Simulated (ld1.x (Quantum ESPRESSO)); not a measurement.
# A PAW potential for Sm, from input to tests

Task: generate the file, and judge it by its errors in other configurations, its logarithmic derivatives, its ghosts and its cutoff.

Method: ld1.x (Quantum ESPRESSO) 7.5, PBEsol, scalar-relativistic.

### 1 The atom and the settings

Typed settings, in words:

| Property | Result |
| --- | --- |
| element | samarium (Sm, Z = 62) |
| type | PAW |
| frozen core | [Kr] 4d10 |
| valence charge | 16 |
| reference configuration | 4f6 5s2 5p6 5d0 6s0 6p0 (charge +2) |
| partial waves | 5s (bound): rcut 2.35, rcutus 2.65 bohr; 6s (bound, empty): rcut 2.35, rcutus 2.65 bohr; 5p (bound): rcut 3.10, rcutus 3.35 bohr; 6p (bound, empty): rcut 3.10, rcutus 3.35 bohr; 5d (bound, empty): rcut 2.05, rcutus 2.56 bohr; 5d channel at -0.65 Ry: rcut 2.05, rcutus 2.56 bohr; 4f (bound): rcut 1.35, rcutus 1.45 bohr; 4f channel at -0.55 Ry: rcut 1.35, rcutus 1.45 bohr |
| local potential | all-electron potential smoothed inside 1.65 bohr (lloc = -1) |
| core correction | Bessel-smoothed model core, default radius (core density twice the valence density) |
| augmentation charge | BG, radius 1.10 bohr |

The outer shells as boxes (Hund's rule for the drawing; the calculation is spin-unpolarised):

```
[Kr] core
4d [↑↓][↑↓][↑↓][↑↓][↑↓]
4f [↑ ][↑ ][↑ ][↑ ][↑ ][↑ ][  ]
5s [↑↓]
5p [↑↓][↑↓][↑↓]
5d [  ][  ][  ][  ][  ]
6s [  ]
6p [  ][  ][  ]
```

### 2 Generation

Contents of Sm.in:

```
 &input
   title='Sm', zed=62., rel=1, dft='PBESOL', iswitch=3,
   config='[Xe] 4f6 5d0 6s0 6p0',
   nld=4, rlderiv=3.65, eminld=-6.0, emaxld=5.0, deld=0.02
 /
 &inputp
   pseudotype=3, lpaw=.true., tm=.true., lloc=-1, rcloc=1.65,
   nlcc=.true., new_core_ps=.true.,
   which_augfun='BG', rmatch_augfun=1.10,
   file_pseudopw='Sm.UPF', file_wfcaegen='ae.wfc', file_wfcncgen='nc.wfc', file_beta='beta', file_chi='chi', file_wfcusgen='us.wfc'
 /
8
5S  1  0   2.00   0.00  2.35  2.65  0.0
6S  2  0   0.00   0.00  2.35  2.65  0.0
5P  2  1   6.00   0.00  3.10  3.35  0.0
6P  3  1   0.00   0.00  3.10  3.35  0.0
5D  3  2   0.00   0.00  2.05  2.56  0.0
5D  3  2   0.00  -0.65  2.05  2.56  0.0
4F  4  3   6.00   0.00  1.35  1.45  0.0
4F  4  3   0.00  -0.55  1.35  1.45  0.0
 &test
   configts(1)='4f6 5s2 5p6 5d0 6s0 6p0'
 /
```

On the command line:

```bash
$ ld1.x < Sm.in > Sm.out
```

Output in Sm.out (without the banner and most projector matrices):

```text
     Program LD1 v.7.5
     --------------------------- All-electron run ----------------------------

     Sm
     scalar relativistic calculation

     atomic number is 62.00
     dft =PBESOL   lsd =0 sic =0 latt =0  beta=0.20 tr2=1.0E-14
     Exchange-correlation= PBESOL
                           (   1   4  10   8   0   0   0)
     mesh =1259 r(mesh) =  99.27220 a.u. xmin = -7.00 dx = 0.01250
     1 Ry =  13.60569312 eV, c = 137.03599908

     n l     nl                  e(Ry)          e(Ha)          e(eV)
     1 0     1S 1( 2.00)     -3430.4405     -1715.2202    -46673.5201
     2 0     2S 1( 2.00)      -561.4026      -280.7013     -7638.2719
     2 1     2P 1( 6.00)      -500.9453      -250.4727     -6815.7082
     3 0     3S 1( 2.00)      -123.7378       -61.8689     -1683.5390
     3 1     3P 1( 6.00)      -104.8416       -52.4208     -1426.4428
     4 0     4S 1( 2.00)       -25.3468       -12.6734      -344.8606
     4 1     4P 1( 6.00)       -19.1376        -9.5688      -260.3803
     3 2     3D 1(10.00)       -79.2525       -39.6262     -1078.2848
     5 0     5S 1( 2.00)        -4.1660        -2.0830       -56.6810
     5 1     5P 1( 6.00)        -2.6865        -1.3432       -36.5510
     4 2     4D 1(10.00)       -10.4300        -5.2150      -141.9071
     4 3     4F 1( 6.00)        -1.1566        -0.5783       -15.7368
     5 2     5D 1( 0.00)        -0.9966        -0.4983       -13.5596
     6 0     6S 1( 0.00)        -1.0003        -0.5001       -13.6093
     6 1     6P 1( 0.00)        -0.7098        -0.3549        -9.6568

     final scf error:  9.9E-15 reached in  31 iterations

     Etot =  -20845.827765 Ry,  -10422.913883 Ha, -283621.935472 eV

     Ekin =   22282.948771 Ry,   11141.474385 Ha,  303174.962853 eV
     Encl =  -50698.583243 Ry,  -25349.291621 Ha, -689789.365369 eV
     Eh   =    8032.372793 Ry,    4016.186396 Ha,  109285.999267 eV
     Exc  =    -462.566087 Ry,    -231.283043 Ha,   -6293.532223 eV

     normalization and overlap integrals

     s(1S/1S) =  1.000000  <r> =   0.0227  <r2> =    0.0007  r(max) =   0.0144
     s(2S/2S) =  1.000000  <r> =   0.0970  <r2> =    0.0111  r(max) =   0.0819
     s(2P/2P) =  1.000000  <r> =   0.0855  <r2> =    0.0089  r(max) =   0.0662
     s(3S/3S) =  1.000000  <r> =   0.2550  <r2> =    0.0743  r(max) =   0.2341
     s(3P/3P) =  1.000000  <r> =   0.2534  <r2> =    0.0744  r(max) =   0.2283
     s(4S/4S) =  1.000000  <r> =   0.5793  <r2> =    0.3788  r(max) =   0.5408
     s(4P/4P) =  1.000000  <r> =   0.6135  <r2> =    0.4281  r(max) =   0.5615
     s(3D/3D) =  1.000000  <r> =   0.2310  <r2> =    0.0628  r(max) =   0.1869
     s(5S/5S) =  1.000000  <r> =   1.4074  <r2> =    2.2278  r(max) =   1.2654
     s(5P/5P) =  1.000000  <r> =   1.6458  <r2> =    3.0706  r(max) =   1.4339
     s(4D/4D) =  1.000000  <r> =   0.6711  <r2> =    0.5229  r(max) =   0.5903
     s(4F/4F) =  1.000000  <r> =   0.9917  <r2> =    1.3307  r(max) =   0.6129
     s(5D/5D) =  1.000000  <r> =   2.5304  <r2> =    7.4651  r(max) =   2.0347
     s(6S/6S) =  1.000000  <r> =   3.5641  <r2> =   14.1923  r(max) =   3.2312
     s(6P/6P) =  1.000000  <r> =   4.3640  <r2> =   21.3090  r(max) =   3.9466

     ------------------------ End of All-electron run ------------------------

     --------------------- Generating PAW atomic setup --------------------

      Generating local potential from pseudized AE potential:
      Matching radius rcloc =   1.6500

      Local pseudo, rcloc= 1.645 Estimated cut-off energy=     8.86 Ry

      Computing core charge for nlcc:

       r > 0.90 : true rho core
      Core charge pseudized with two Bessel functions
      Integrated core pseudo-charge :  25.10
      Wfc-us  5S rcutus= 2.646  Estimated cut-off energy=     8.22 Ry
      Wfc-us  6S rcutus= 2.646  Estimated cut-off energy=    16.89 Ry
      Wfc-us  5P rcutus= 3.313  Estimated cut-off energy=     8.15 Ry
      Wfc-us  6P rcutus= 3.313  Estimated cut-off energy=     6.40 Ry
      Wfc-us  5D rcutus= 2.580  Estimated cut-off energy=    17.14 Ry
      Wfc-us  5D rcutus= 2.580  Estimated cut-off energy=    18.23 Ry
      Wfc-us  4F rcutus= 1.452  Estimated cut-off energy=    75.09 Ry
      Wfc-us  4F rcutus= 1.452  Estimated cut-off energy=    83.98 Ry

     Required augmentation: BG   radius:    1.100000
     Message from routine us2paw:
     WARNING: using Bloechl style augmentation functions is not a good idea, as analytical overlap are not implemented in pwscf: use BESSEL or GAUSS instead.
     Message from routine us2paw:
     WARNING: using Bloechl style augmentation functions is not a good idea, as analytical overlap are not implemented in pwscf: use BESSEL or GAUSS instead.
     Message from routine us2paw:
     WARNING: using Bloechl style augmentation functions is not a good idea, as analytical overlap are not implemented in pwscf: use BESSEL or GAUSS instead.
     Message from routine us2paw:
     WARNING: using Bloechl style augmentation functions is not a good idea, as analytical overlap are not implemented in pwscf: use BESSEL or GAUSS instead.
     [... 1 repeated line left out ...]
     WARNING: using Bloechl style augmentation functions is not a good idea, as analytical overlap are not implemented in pwscf: use BESSEL or GAUSS instead.
     [... 1 repeated line left out ...]
     WARNING: using Bloechl style augmentation functions is not a good idea, as analytical overlap are not implemented in pwscf: use BESSEL or GAUSS instead.
     [... 1 repeated line left out ...]
     WARNING: using Bloechl style augmentation functions is not a good idea, as analytical overlap are not implemented in pwscf: use BESSEL or GAUSS instead.
     [... 1 repeated line left out ...]
     WARNING: using Bloechl style augmentation functions is not a good idea, as analytical overlap are not implemented in pwscf: use BESSEL or GAUSS instead.
     [... 1 repeated line left out ...]
     WARNING: using Bloechl style augmentation functions is not a good idea, as analytical overlap are not implemented in pwscf: use BESSEL or GAUSS instead.
     [... 1 repeated line left out ...]
     WARNING: using Bloechl style augmentation functions is not a good idea, as analytical overlap are not implemented in pwscf: use BESSEL or GAUSS instead.
     [... 1 repeated line left out ...]
     WARNING: using Bloechl style augmentation functions is not a good idea, as analytical overlap are not implemented in pwscf: use BESSEL or GAUSS instead.
     [... 1 repeated line left out ...]
     WARNING: using Bloechl style augmentation functions is not a good idea, as analytical overlap are not implemented in pwscf: use BESSEL or GAUSS instead.
     [... 1 repeated line left out ...]
     WARNING: using Bloechl style augmentation functions is not a good idea, as analytical overlap are not implemented in pwscf: use BESSEL or GAUSS instead.
     [... 1 repeated line left out ...]
     WARNING: using Bloechl style augmentation functions is not a good idea, as analytical overlap are not implemented in pwscf: use BESSEL or GAUSS instead.
     [... 1 repeated line left out ...]
     WARNING: using Bloechl style augmentation functions is not a good idea, as analytical overlap are not implemented in pwscf: use BESSEL or GAUSS instead.
     [... 1 repeated line left out ...]
     WARNING: using Bloechl style augmentation functions is not a good idea, as analytical overlap are not implemented in pwscf: use BESSEL or GAUSS instead.
     [... 1 repeated line left out ...]
     WARNING: using Bloechl style augmentation functions is not a good idea, as analytical overlap are not implemented in pwscf: use BESSEL or GAUSS instead.
     [... 1 repeated line left out ...]
     WARNING: using Bloechl style augmentation functions is not a good idea, as analytical overlap are not implemented in pwscf: use BESSEL or GAUSS instead.
     [... 1 repeated line left out ...]
     WARNING: using Bloechl style augmentation functions is not a good idea, as analytical overlap are not implemented in pwscf: use BESSEL or GAUSS instead.
     [... 1 repeated line left out ...]
     WARNING: using Bloechl style augmentation functions is not a good idea, as analytical overlap are not implemented in pwscf: use BESSEL or GAUSS instead.
     [... 1 repeated line left out ...]
     WARNING: using Bloechl style augmentation functions is not a good idea, as analytical overlap are not implemented in pwscf: use BESSEL or GAUSS instead.
     [... 1 repeated line left out ...]
     WARNING: using Bloechl style augmentation functions is not a good idea, as analytical overlap are not implemented in pwscf: use BESSEL or GAUSS instead.
     [... 1 repeated line left out ...]
     WARNING: using Bloechl style augmentation functions is not a good idea, as analytical overlap are not implemented in pwscf: use BESSEL or GAUSS instead.
     [... 1 repeated line left out ...]
     WARNING: using Bloechl style augmentation functions is not a good idea, as analytical overlap are not implemented in pwscf: use BESSEL or GAUSS instead.
     [... 1 repeated line left out ...]
     WARNING: using Bloechl style augmentation functions is not a good idea, as analytical overlap are not implemented in pwscf: use BESSEL or GAUSS instead.
     [... 1 repeated line left out ...]
     WARNING: using Bloechl style augmentation functions is not a good idea, as analytical overlap are not implemented in pwscf: use BESSEL or GAUSS instead.
     [... 1 repeated line left out ...]
     WARNING: using Bloechl style augmentation functions is not a good idea, as analytical overlap are not implemented in pwscf: use BESSEL or GAUSS instead.
     [... 1 repeated line left out ...]
     WARNING: using Bloechl style augmentation functions is not a good idea, as analytical overlap are not implemented in pwscf: use BESSEL or GAUSS instead.
     [... 1 repeated line left out ...]
     WARNING: using Bloechl style augmentation functions is not a good idea, as analytical overlap are not implemented in pwscf: use BESSEL or GAUSS instead.
     Gaussians generated with zeta:    27.324380

     Estimated PAW energy = -595.235148 Ryd

     The PAW screened D coefficients
     5.03374     6.67460     0.00000     0.00000     0.00000     0.00000
     0.00000     0.00000
     6.67460     6.35499     0.00000     0.00000     0.00000     0.00000
     0.00000     0.00000
     0.00000     0.00000    -1.24611    -0.53271     0.00000     0.00000
     0.00000     0.00000
     0.00000     0.00000    -0.53271     0.10172     0.00000     0.00000
     0.00000     0.00000
     0.00000     0.00000     0.00000     0.00000     0.28028     0.19910
     0.00000     0.00000
     0.00000     0.00000     0.00000     0.00000     0.19910     0.14308
     0.00000     0.00000
     0.00000     0.00000     0.00000     0.00000     0.00000     0.00000
    -2.71395    -1.43962
     0.00000     0.00000     0.00000     0.00000     0.00000     0.00000
    -1.43962    -0.75568

     The PAW descreened D coefficients (US)
     0.49628   -17.81892     0.00000     0.00000     0.00000     0.00000
     0.00000     0.00000
   -17.81892   -20.40948     0.00000     0.00000     0.00000     0.00000
     0.00000     0.00000
     0.00000     0.00000    31.22373    13.59801     0.00000     0.00000
     0.00000     0.00000
     0.00000     0.00000    13.59801     2.06379     0.00000     0.00000
     0.00000     0.00000
     0.00000     0.00000     0.00000     0.00000     0.67885     0.67345
     0.00000     0.00000
     0.00000     0.00000     0.00000     0.00000     0.67345     0.61027
     0.00000     0.00000
     0.00000     0.00000     0.00000     0.00000     0.00000     0.00000
    25.71486    15.27301
     0.00000     0.00000     0.00000     0.00000     0.00000     0.00000
    15.27301     9.09677

     ------------------- End of pseudopotential generation -------------------

     [... the all-electron block is printed once more ...]


     Computing logarithmic derivative in   3.63873
     Computing logarithmic derivative in   3.63873
     Computing the partial wave expansion
     R is outside the sphere for l=    0 j= 0.00
     R is outside the sphere for l=    0 j= 0.00
     R is outside the sphere for l=    1 j= 0.00
     R is outside the sphere for l=    1 j= 0.00
     R is outside the sphere for l=    2 j= 0.00
     R is outside the sphere for l=    2 j= 0.00
     R is outside the sphere for l=    3 j= 0.00
     R is outside the sphere for l=    3 j= 0.00

     ---------------------- Testing the pseudopotential ----------------------

     Sm
     scalar relativistic calculation

     atomic number is 62.00   valence charge is 16.00
     dft = SLA  PW   PSX  PSC   lsd =0 sic =0 latt =0  beta=0.20 tr2=1.0E-14
     mesh =1259 r(mesh) =  99.27220 xmin = -7.00 dx = 0.01250

     n l     nl             e AE (Ry)        e PS (Ry)    De AE-PS (Ry)
     4 3     4F   1( 6.00)       -1.15663       -1.15663        0.00000
     1 0     5S   1( 2.00)       -4.16597       -4.16598        0.00000
     2 1     5P   1( 6.00)       -2.68645       -2.68645        0.00000
     3 2     5D   1( 0.00)       -0.99661       -0.99661        0.00000
     2 0     6S   1( 0.00)       -1.00026       -1.00027        0.00000
     3 1     6P   1( 0.00)       -0.70976       -0.70977        0.00000

     eps = 6.1E-15  iter =  7

     Etot =  -20845.827765 Ry,  -10422.913883 Ha, -283621.935472 eV
     Etotps =  -595.235145 Ry,    -297.617573 Ha,   -8098.586721 eV

     Ekin =     315.092253 Ry,     157.546127 Ha,    4287.048501 eV
     Encl =    -582.070549 Ry,    -291.035274 Ha,   -7919.473263 eV
     Ehrt =     134.309235 Ry,      67.154618 Ha,    1827.370241 eV
     Ecxc =    -462.566085 Ry,    -231.283042 Ha,   -6293.532201 eV
     (Ecc =     -84.921822 Ry,     -42.460911 Ha,   -1155.420252 eV)

     ---------------------- End of pseudopotential test ----------------------
```

It took 3.2 s on 1 thread of Intel Xeon Platinum 8488C, shared host. (Generation and the later configuration tests together.)

All-electron and pseudo partial waves u(r) = r·R(r), from the program's wave files:

```tsv
r (bohr)	6s AE	6s PS	5d AE	5d PS
0.168	0.1275	0.2907	0.1767	0.0021
0.335	-0.0939	0.5446	-0.1327	0.0158
0.503	-0.1851	0.7351	-0.2882	0.0504
0.670	0.0028	0.8408	-0.1923	0.1096
0.838	0.2063	0.8563	0.0036	0.1927
1.005	0.3113	0.7876	0.2024	0.2918
1.172	0.3144	0.6519	0.3690	0.3970
1.340	0.2434	0.4714	0.4957	0.4970
1.508	0.1299	0.2722	0.5840	0.5806
1.675	-0.0005	0.0781	0.6394	0.6403
1.842	-0.1313	-0.0959	0.6691	0.6744
2.010	-0.2528	-0.2419	0.6786	0.6847
2.178	-0.3583	-0.3574	0.6728	0.6767
2.345	-0.4447	-0.4456	0.6557	0.6569
2.512	-0.5125	-0.5127	0.6308	0.6308
2.680	-0.5627	-0.5627	0.6003	0.6003
2.848	-0.5967	-0.5967	0.5665	0.5665
3.015	-0.6164	-0.6164	0.5312	0.5312
3.182	-0.6242	-0.6242	0.4954	0.4954
3.350	-0.6219	-0.6219	0.4594	0.4594
3.518	-0.6112	-0.6112	0.4242	0.4242
3.685	-0.5939	-0.5939	0.3902	0.3902
3.852	-0.5713	-0.5713	0.3575	0.3575
4.020	-0.5447	-0.5447	0.3262	0.3262
4.188	-0.5153	-0.5153	0.2967	0.2967
4.355	-0.4843	-0.4843	0.2691	0.2691
```

(Part 1 of 2 ends here.)
